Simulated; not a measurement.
# CsBe2: a trial structure relaxed, part 2 of 2

Where does CsBe2 go from the start given, CaC2 type (I4/mmm, No. 139)?

DFT PBE, scalar-relativistic, plane waves, PAW. The steps go on from the part before.

## (4) Full relaxation

input.yaml reads:

```yaml
crystal:
  lattice:
    - [-2.3668780351, 2.3668780351, 4.6638135293]
    - [2.3668780351, -2.3668780351, 4.6638135293]
    - [2.3668780351, 2.3668780351, -4.6638135293]
  atoms:
    - { symbol: Cs, position: [0.0, 0.0, 0.0] }
    - { symbol: Be, position: [0.6209480208, 0.6209480208, 0.0] }
    - { symbol: Be, position: [0.3790519792, 0.3790519792, 0.0] }
basis:
  ecutwfc: 420
kpoints:
  mp_grid: { grid: [14, 14, 14] }
hamiltonian:
  xc: pbe
scf:
  occupations: { method: gaussian, width: 0.1 }
output:
  forces: true
  stress: true
  eigenvalues: true
relax:
  adjacent_minimum: "off"
  f_tol: 0.01
  max_steps: 80
  cell: { stress_tol: 0.05 }
```

Run with:

```console
> dft run input.yaml --threads 1 --pin off --max-ram 2560MiB --backend cpu --events-out ev --progress --plain --runs-dir out
```

Standard output:

```text
Warning: RAYON_NUM_THREADS=1 ignored (pool sized by the plan → 1); use --threads N
Engine: dft, aarch64-unknown-linux-gnu
Pseudopotentials: kind: paw
Pseudopotential: Cs, paw, valence charge 9, recommended cutoff 420 eV (normal), Cs.paw
Pseudopotential: Be, paw, valence charge 2, recommended cutoff 420 eV (normal), Be.paw
Functional definition: PBE
  parameter kappa = 0.804
  parameter beta = 0.06672455060314922
  exchange = pbe_x(kappa = kappa, mu = beta*pi^2/3)
  correlation = pbe_c(beta = beta)
Crystal: 3 atoms, lattice volume = 104.509 Å³
Basis set: ecut = 420 eV, 2055 PW (Γ), exchange–correlation on 80×80×80 points (8 copies of the dense FFT grid, shifted against one another)
Bands: 11, of which v1, the nominal top of the filled ones, is band 7 counted from 1 (6 counted from 0)
Symmetry: 16 space group operations
Space group: I4/mmm (ITA 139), of the structure as read, at distance tolerance 4.7e-5 Å
k-points: 244 of 2744
Non-local potential: Cs, projectors of the file, l = 0: 3, l = 1: 2, l = 2: 2, l = 3: 2
Non-local potential: Be, projectors of the file, l = 0: 2, l = 1: 2, l = 2: 1
PAW form: soft (Blöchl's): semilocal exchange-correlation on the pseudo side does not see the compensation charge
PAW one-centre angular grid: Cs, 194 points (default); XC on 64 Gauss nodes
PAW one-centre angular grid: Be, 110 points (default); XC on 64 Gauss nodes
Initial density: superposition of atomic densities (neutral atoms: chi_scale 0, normalization atom), corrected by the library's trained network
Initial wavefunctions: pseudopotential atomic-orbital guess
Functional: x = pbe(κ = 0.804, μ = 0.2195149727645171), c = pbe(β = 0.06672455060314922)
SCF iter   1: F=—  HF=-5851.332325 eV  |F-HF|=—  |Δ(HF+E_count)|=         —  Δρ=1.20e-3  dr2=2.86e-3  ethr=1.77e-3  ⟨swp⟩=8.1  Hψ=19344  notcnv=0
preconditioner: auto → Kerker (q_TF=auto, 1.928 Å⁻¹)  [metal: Δε(μ)=0.010 eV  Ē_g=7.547 eV  σ=0.100 eV  W_gap=0.06  n_scr=14 (ndim 8)  ℏωp=12.0 eV  f_vac=0.000  D(μ)=2.60/eV (n_scr^D=14)]
SCF iter   2: F=—  HF=-5851.332496 eV  |F-HF|=—  |Δ(HF+E_count)|=   1.70e-4  Δρ=7.61e-4  dr2=1.29e-3  ethr=2.20e-5  ⟨swp⟩=1.4  Hψ=4978  notcnv=0
SCF iter   3: F=—  HF=-5851.332650 eV  |F-HF|=—  |Δ(HF+E_count)|=   1.55e-4  Δρ=1.16e-4  dr2=2.20e-5  ethr=9.94e-6  ⟨swp⟩=2.6  Hψ=3666  notcnv=0
SCF iter   4: F=—  HF=-5851.332693 eV  |F-HF|=—  |Δ(HF+E_count)|=   4.28e-5  Δρ=4.30e-5  dr2=3.28e-6  ethr=1.69e-7  ⟨swp⟩=2.1  Hψ=3817  notcnv=0
iter 5 did not close the SCF: its close was put off for the readings that it lacked (scf_convergence_deferred on its scf_iter line)
SCF iter   5: F=-5851.332695 eV  HF=-5851.332695 eV  |F-HF|=8.90e-8  |Δ(HF+E_count)|=   1.98e-6  Δρ=7.92e-6  dr2=8.15e-8  ethr=2.52e-8  ⟨swp⟩=2.1  Hψ=3474  notcnv=0
SCF iter   6: F=-5851.332695 eV  HF=-5851.332695 eV  |F-HF|=5.21e-9  |Δ(HF+E_count)|=   9.39e-8  Δρ=1.86e-6  dr2=6.96e-9  ethr=6.27e-10  ⟨swp⟩=3.4  Hψ=10062  notcnv=0
SCF 1 converged in 6 iterations: F = -5851.332695 eV  dr2 = 6.96e-9
relax step   1: F+E_penalty+E_count = -5851.33269531 eV  Δ(F+E_penalty+E_count) = +0.000e0 eV  max|allowed force component| = 1.793e-2 eV/Å  Δτ_max = 0.0000 Å  P = +0.097 GPa  Ω = 104.509 Å³  (6 SCF iters, dr2 threshold 1.00e-7 eV, accepted)
Crystal: 3 atoms, lattice volume = 105.240 Å³
Initial density: handed on by an earlier stage of this run
Initial wavefunctions: those handed on with the density
iter 1 solved again at ethr=1.41e-7 eV; its pass at ethr=3.10e-3 eV (dr2=1.83e-5 eV) is discarded
SCF iter   1: F=—  HF=-5851.333175 eV  |F-HF|=—  |Δ(HF+E_count)|=         —  Δρ=1.21e-4  dr2=1.89e-5  ethr=1.41e-7  ⟨swp⟩=3.2  Hψ=23514  notcnv=0
preconditioner: auto → Kerker (q_TF=auto, 1.925 Å⁻¹)  [metal: Δε(μ)=0.011 eV  Ē_g=7.518 eV  σ=0.100 eV  W_gap=0.06  n_scr=14 (ndim 8)  ℏωp=12.0 eV  f_vac=0.000  D(μ)=2.57/eV (n_scr^D=14)]
SCF iter   2: F=—  HF=-5851.333178 eV  |F-HF|=—  |Δ(HF+E_count)|=   3.14e-6  Δρ=7.61e-5  dr2=8.19e-6  ethr=1.41e-7  ⟨swp⟩=1.0  Hψ=2684  notcnv=0
SCF iter   3: F=—  HF=-5851.333182 eV  |F-HF|=—  |Δ(HF+E_count)|=   3.85e-6  Δρ=1.42e-5  dr2=5.70e-7  ethr=6.30e-8  ⟨swp⟩=2.1  Hψ=3432  notcnv=0
SCF iter   4: F=-5851.333182 eV  HF=-5851.333182 eV  |F-HF|=8.05e-10  |Δ(HF+E_count)|=   1.52e-7  Δρ=2.87e-6  dr2=1.46e-8  ethr=1.82e-10  ⟨swp⟩=3.0  Hψ=10919  notcnv=0
SCF 2 converged in 4 iterations: F = -5851.333182 eV  dr2 = 1.46e-8
relax step   2: F+E_penalty+E_count = -5851.33318238 eV  Δ(F+E_penalty+E_count) = -4.871e-4 eV  max|allowed force component| = 5.721e-3 eV/Å  Δτ_max = 0.0060 Å  P = +0.069 GPa  Ω = 105.240 Å³  energy of the carried Pulay correction = -2.452e-5 eV  (4 SCF iters, dr2 threshold 2.36e-8 eV, accepted)
Crystal: 3 atoms, lattice volume = 106.750 Å³
Basis set: ecut = 420 eV, 2103 PW (Γ), exchange–correlation on 80×80×80 points (8 copies of the dense FFT grid, shifted against one another)
iter 1 solved again at ethr=1.27e-6 eV; its pass at ethr=3.10e-3 eV (dr2=1.66e-4 eV) is discarded
SCF iter   1: F=—  HF=-5851.333537 eV  |F-HF|=—  |Δ(HF+E_count)|=         —  Δρ=2.76e-4  dr2=1.68e-4  ethr=1.27e-6  ⟨swp⟩=2.2  Hψ=21621  notcnv=0
preconditioner: auto → Kerker (q_TF=auto, 1.921 Å⁻¹)  [metal: Δε(μ)=0.011 eV  Ē_g=7.514 eV  σ=0.100 eV  W_gap=0.06  n_scr=14 (ndim 8)  ℏωp=11.9 eV  f_vac=0.000  D(μ)=2.55/eV (n_scr^D=14)]
SCF iter   2: F=—  HF=-5851.333516 eV  |F-HF|=—  |Δ(HF+E_count)|=   2.12e-5  Δρ=1.58e-4  dr2=5.51e-5  ethr=1.27e-6  ⟨swp⟩=1.0  Hψ=2684  notcnv=0
SCF iter   3: F=—  HF=-5851.333503 eV  |F-HF|=—  |Δ(HF+E_count)|=   1.28e-5  Δρ=2.34e-5  dr2=1.15e-6  ethr=4.24e-7  ⟨swp⟩=2.0  Hψ=3291  notcnv=0
SCF iter   4: F=—  HF=-5851.333504 eV  |F-HF|=—  |Δ(HF+E_count)|=   7.03e-7  Δρ=7.99e-6  dr2=1.69e-7  ethr=8.82e-9  ⟨swp⟩=2.4  Hψ=3905  notcnv=0
SCF iter   5: F=-5851.333504 eV  HF=-5851.333504 eV  |F-HF|=1.11e-9  |Δ(HF+E_count)|=   2.88e-9  Δρ=2.00e-6  dr2=1.02e-8  ethr=1.40e-10  ⟨swp⟩=3.0  Hψ=10014  notcnv=0
SCF 3 converged in 5 iterations: F = -5851.333504 eV  dr2 = 1.02e-8
relax step   3: F+E_penalty+E_count = -5851.33350361 eV  Δ(F+E_penalty+E_count) = -3.212e-4 eV  max|allowed force component| = 2.971e-4 eV/Å  Δτ_max = 0.0063 Å  P = -0.006 GPa  Ω = 106.750 Å³  energy of the carried Pulay correction = -7.466e-5 eV  (5 SCF iters, dr2 threshold 1.82e-8 eV, accepted)
Initial wavefunctions: pseudopotential atomic-orbital guess (no wavefunctions were taken with the density)
iter 1 solved again at ethr=6.41e-6 eV; its pass at ethr=3.10e-3 eV (dr2=8.33e-4 eV) is discarded
SCF iter   1: F=—  HF=-5851.333590 eV  |F-HF|=—  |Δ(HF+E_count)|=         —  Δρ=6.19e-6  dr2=2.00e-8  ethr=6.41e-6  ⟨swp⟩=2.1  Hψ=24815  notcnv=0
eigensolver tolerance schedule: the retry pair's looser diagonalisation over-reported the residual by 41640.89 of it (diagonalisation noise at an unbounded share of the residual, at the tolerance the schedule requests for it); recorded, not acted on — ethr = c·dr2/N_el stays at c = 1.0e-1
preconditioner: auto → Kerker (q_TF=auto, 1.921 Å⁻¹)  [metal: Δε(μ)=0.002 eV  Ē_g=7.508 eV  σ=0.100 eV  W_gap=0.01  n_scr=14 (ndim 8)  ℏωp=11.9 eV  f_vac=0.000  D(μ)=2.55/eV (n_scr^D=14)]
SCF iter   2: F=—  HF=-5851.333582 eV  |F-HF|=—  |Δ(HF+E_count)|=   7.54e-6  Δρ=3.33e-6  dr2=8.12e-9  ethr=1.54e-10  ⟨swp⟩=3.2  Hψ=5906  notcnv=0
SCF iter   3: F=—  HF=-5851.333582 eV  |F-HF|=—  |Δ(HF+E_count)|=   2.54e-8  Δρ=1.82e-6  dr2=3.52e-9  ethr=6.25e-11  ⟨swp⟩=1.7  Hψ=3371  notcnv=0
SCF iter   4: F=—  HF=-5851.333582 eV  |F-HF|=—  |Δ(HF+E_count)|=   8.38e-9  Δρ=5.45e-7  dr2=2.60e-10  ethr=2.71e-11  ⟨swp⟩=2.7  Hψ=4315  notcnv=0
SCF iter   5: F=—  HF=-5851.333582 eV  |F-HF|=—  |Δ(HF+E_count)|=  5.48e-10  Δρ=2.35e-7  dr2=4.11e-11  ethr=2.00e-12  ⟨swp⟩=3.0  Hψ=4321  notcnv=0
SCF iter   6: F=-5851.333582 eV  HF=-5851.333582 eV  |F-HF|=0.00e0  |Δ(HF+E_count)|=  7.28e-12  Δρ=1.01e-7  dr2=6.91e-12  ethr=1.00e-12  ⟨swp⟩=5.0  Hψ=10163  notcnv=0
SCF 4 converged in 6 iterations: F = -5851.333582 eV  dr2 = 6.91e-12
relax step   4: F+E_penalty+E_count = -5851.33358216 eV  Δ(F+E_penalty+E_count) = -7.855e-5 eV  max|allowed force component| = 3.436e-4 eV/Å  Δτ_max = 0.0000 Å  P = -0.005 GPa  Ω = 106.750 Å³  stress off target by 2.08e-2 GPa  SCF on the basis re-selected at this cell (its energy is not comparable with the rows above)  (6 SCF iters)
basis re-selected at this cell: Δ(F+E_penalty+E_count) = -7.855e-5 eV, ΔP = +0.001 GPa vs the last step (what re-selecting the basis moved, of the pressure what is left beyond the Pulay correction that the steps carried, after the strain that the cell walked since its last selection, with what the two solves' SCF thresholds leave and, on support functions, any second-order correction that the steps lacked; it is no measure of the basis error at this ecutwfc). This SCF's stress stands 2.08e-2 GPa from its target on what of the cell is left free (relax.cell.stress_tol is 5.00e-2 GPa) and its largest allowed force component is 3.44e-4 eV/Å (relax.f_tol is 1.00e-2 eV/Å): within both
SCF converged after 6 iterations
Free energy (F): -5851.333582 eV
Harris-Foulkes:  -5851.333582 eV  (|F-HF|=0.00e0)
Internal energy: -5851.320855 eV  (E = F + TS)
E sigma→0 (E₀):  -5851.327219 eV
Entropy (-TS):   -0.012727 eV (-4.242 meV/atom)
Fermi energy:    3.123216 eV
--- Per-component energies (eV) ---
  E_band       = -68.879699
  E_kinetic    = 168.824771
  E_local      = -322.812495  (includes V_loc(G=0)·N_el)
  E_nonlocal   = 42.526642
  E_hartree    = 112.428060
  E_xc         = -206.456575
  E_vxc        = -158.456383  (∫ρ·V_xc dr)
  E_paw        = -5185.985591  (= ΣΔE_a)
  E_vpaw       = -23.818314  (= ΣTr[D̂ρ^β])
  E_aug_tail   = -0.000002  (compensation charges beyond the density's cutoff)
  E_ewald      = -459.845664
  E_smearing   = -0.012727  (= −TS)
  E_closure    = 0.000000  (closes the sum)
  Σ components = -5851.333582   (vs F -5851.333582, Δ=0.00e0)
--- Forces (eV/Å), atoms counted from 1 ---
  atom   1  Cs     0.00000000     0.00000000    -0.00000000
  atom   2  Be    -0.00000000    -0.00000000     0.00034365
  atom   3  Be    -0.00000000     0.00000000    -0.00034365
  max |Σ_I F_I| component: 1.39e-17 eV/Å
--- Stress (GPa, compression-positive) ---
        0.002154       0.000000       0.000000
        0.000000       0.002154       0.000000
        0.000000       0.000000      -0.020790
  P = ⅓ Tr σ = -0.0055 GPa (-0.055 kbar)
--- Band table (eV; the first three rows and the last of 244) ---
  k-point 0: bands = ["-19.0386", "-5.8583", "-5.8583", "-5.8563", "-1.5123", "2.3506", "3.4328", "4.9121", "4.9121", "4.9448", "4.9448"]
  k-point 1: bands = ["-19.0370", "-5.8861", "-5.8724", "-5.8566", "-1.4205", "2.3825", "3.3015", "4.5791", "4.7572", "4.7912", "5.1855"]
  k-point 2: bands = ["-19.0323", "-5.9558", "-5.9115", "-5.8575", "-1.1795", "2.4398", "3.0617", "3.9934", "4.4372", "4.5495", "5.7287"]
  k-point 243: bands = ["-19.0333", "-6.0683", "-5.8883", "-5.8883", "-0.9203", "1.2977", "4.2536", "4.2536", "5.0630", "5.0946", "7.1781"]
--- Relaxed structure (3 steps of the walk, 3 accepted, 1 SCFs on fresh bases) ---
  F+E_penalty+E_count = -5851.33358216 eV   max|allowed force component| = 3.436e-4 eV/Å   (the final SCF, on the basis selected at the relaxed cell)
  cell:  # Å, volume = 106.7500 Å³
    - [-2.3849382977493496, 2.3849382977493496, 4.691953980160322]
    - [2.3849382977493496, -2.3849382977493496, 4.691953980160322]
    - [2.3849382977493496, 2.3849382977493496, -4.691953980160322]
  atoms:
    - { symbol: Cs, position: [-9.298846668496316e-20, -9.298846668496465e-20, 2.0752012632963447e-33] }
    - { symbol: Be, position: [0.6196287803148046, 0.6196287803148046, -5.089206809935435e-34] }
    - { symbol: Be, position: [0.3803712196851954, 0.3803712196851954, -1.591266975021876e-33] }
```

Wall time 78 s (1 thread of Arm Neoverse V1, shared host); peak memory 0.61 GiB.

Relaxation path:

| step | energy from step 1 (eV/cell) | largest force component (eV/Å) | pressure (GPa) | volume (Å³) |
| --- | --- | --- | --- | --- |
| 1 | 0.0000 | 0.0179 | 0.10 | 104.51 |
| 2 | -0.0005 | 0.0057 | 0.07 | 105.24 |
| 3 | -0.0008 | 0.0003 | -0.01 | 106.75 |
| 4 | -0.0009 | 0.0003 | -0.01 | 106.75 |

Step 1 is the start. Step 4 repeats the geometry before it on a plane-wave basis chosen anew for that cell, so its energy need not be comparable with the rows above.

Lengths and angles in the start's conventional setting:

|  | before | after | change |
| --- | --- | --- | --- |
| a (Å) | 4.734 | 4.770 | +0.8 % |
| b (Å) | 4.734 | 4.770 | +0.8 % |
| c (Å) | 9.328 | 9.384 | +0.6 % |
| volume (Å³/atom) | 34.84 | 35.58 | +2.1 % |
| shortest distance (Å) | 2.256 | 2.245 | -0.5 % |
| space group (0.01 Å) | I4/mmm | I4/mmm | same |

The run keeps the 16 symmetry operations of the start, so it could not have lowered the symmetry.

## (5) Results

The summary covers parts 1 to 2. Changes of volume or cell count from the first structure of part 1.

Formation energies count from the elements, computed with the same settings in runs not shown here.

| quantity | value |
| --- | --- |
| cell (conventional) | a = 4.770 Å, b = 4.770 Å, c = 9.384 Å, α = 90.00°, β = 90.00°, γ = 90.00° |
| space group | I4/mmm (No. 139) |
| volume | 35.58 Å³/atom |
| gap on the mesh | none (metal) |
| formation energy from the elements | +1.656 eV/atom |

The space group stayed I4/mmm, and from the first guess the volume went from 21.28 to 35.58 Å³/atom. The formation energy of +1.66 eV/atom is positive, so the elements lie lower than this structure; another structure of the compound can lie lower. Where forces pass 15 eV/Å atoms stand far too close, the PAW spheres overlap strongly and those numbers are rough.
